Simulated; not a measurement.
# CHGaP (doublet): trial inputs and their diagnosis at a displaced geometry (v1)

2 inputs are run for CHGaP (doublet) as typed; the log has to tell whether the result can be used and what must change.

Method: the settings change from run to run; program: unnamed code, Gaussian basis.

26 further runs of the same task are left out: 1 for a known fault of the program, 13 that didn't finish, 12 set aside as unsound or not needed.

### Step 1. The geometry

The geometry is a PBE0/def2-TZVP stationary point (not a proven minimum) with its atoms shifted at random (size 0.040 Å). No spin-orbit coupling is included. 

4 atoms, charge 0, spin multiplicity 2.

Atoms are counted from 1 here; the program's logs count them from 0.

Bond lengths: C1–Ga2 1.923 Å, Ga2–P3 2.322 Å, P3–H4 1.370 Å. Angles: C1–Ga2–P3 178.6°, Ga2–P3–H4 88.3°.

### Step 2. Input 1

in.yaml reads:

```yaml
crystal:
  periodic: [false, false, false]
  atoms:
    - {symbol: C, position_ang: [0.002337, -0.319198, 2.598951]}
    - {symbol: Ga, position_ang: [0.001504, -0.325458, 0.675498]}
    - {symbol: P, position_ang: [0.049468, -0.360921, -1.646146]}
    - {symbol: H, position_ang: [-0.053309, 1.005577, -1.628304]}
basis:
  gaussian: {orbitals: cc-pVDZ}
magnetization: {spin_polarized: false, initial_magnetization: 1}
correlation: {method: CCSDT(Q), electrons: outside_noble_gas}
scf: {lower_state_search: off}
```

On the command line:

```
$ dft run in.yaml --threads 1 --pin off --events-out ev --progress --plain --max-ram 2393MiB
```

The log of the run:

```text
Error: YAML parse error: error: line 11 column 23: unknown variant `CCSDT(Q)`, expected one of mp2, rpa, ccsd, ccsd_t, bccd, bccd_t, ccsdt, ccsdt_q, ccsdt_q_b, ccsdtq, fci, sc_nevpt2, fic_nevpt4_sd, fic_mrcisd_q, fic_mrcisd_q_relaxed
  --> <input>:11:23
   |
 9 |   gaussian: {orbitals: cc-pVDZ}
10 | magnetization: {spin_polarized: false, initial_magnetization: 1}
11 | correlation: {method: CCSDT(Q), electrons: outside_noble_gas}
   |                       ^ unknown variant `CCSDT(Q)`, expected one of mp2, rpa, ccsd, ccsd_t, bccd, bccd_t, ccsdt, ccsdt_q, ccsdt_q_b, ccsdtq, fci, sc_nevpt2, fic_nevpt4_sd, fic_mrcisd_q, fic_mrcisd_q_relaxed
12 | scf: {lower_state_search: off}
   |
```

Run time: 0.03 s. Hardware: 1 thread of Arm Neoverse V1, shared host.

Diagnosis: The run was refused. The method's name isn't one that the program knows. Fix: name one from the list in the message.

### Step 3. Input 2

in.yaml reads:

```yaml
crystal:
  periodic: [false, false, false]
  atoms:
    - {symbol: C, position_ang: [0.002337, -0.319198, 2.598951]}
    - {symbol: Ga, position_ang: [0.001504, -0.325458, 0.675498]}
    - {symbol: P, position_ang: [0.049468, -0.360921, -1.646146]}
    - {symbol: H, position_ang: [-0.053309, 1.005577, -1.628304]}
basis:
  gaussian: {orbitals: cc-pVDZ}
magnetization: {spin_polarized: false, initial_magnetization: 1}
correlation: {active_space: {window: {electrons: 3, orbitals: 3}, places: [1, 2]}}
scf: {lower_state_search: full}
```

Same command.

The log of the run:

```text
Error: invalid value for `correlation.active_space`: name one of window, places and ras
```

Wall time 0.03 s (1 thread of Arm Neoverse V1, shared host).

**Diagnosis.** The run was refused. The active space is defined twice. To mend it, keep one definition.

### Step 4. Summary

```tsv
input	level	ended	cause	time
1	'CCSDT(Q)'/cc-pVDZ	refused	the method's name isn't one that the program knows	0.03 s
2	CASSCF(3,3)/cc-pVDZ	refused	the active space is defined twice	0.03 s
```

2 refused.
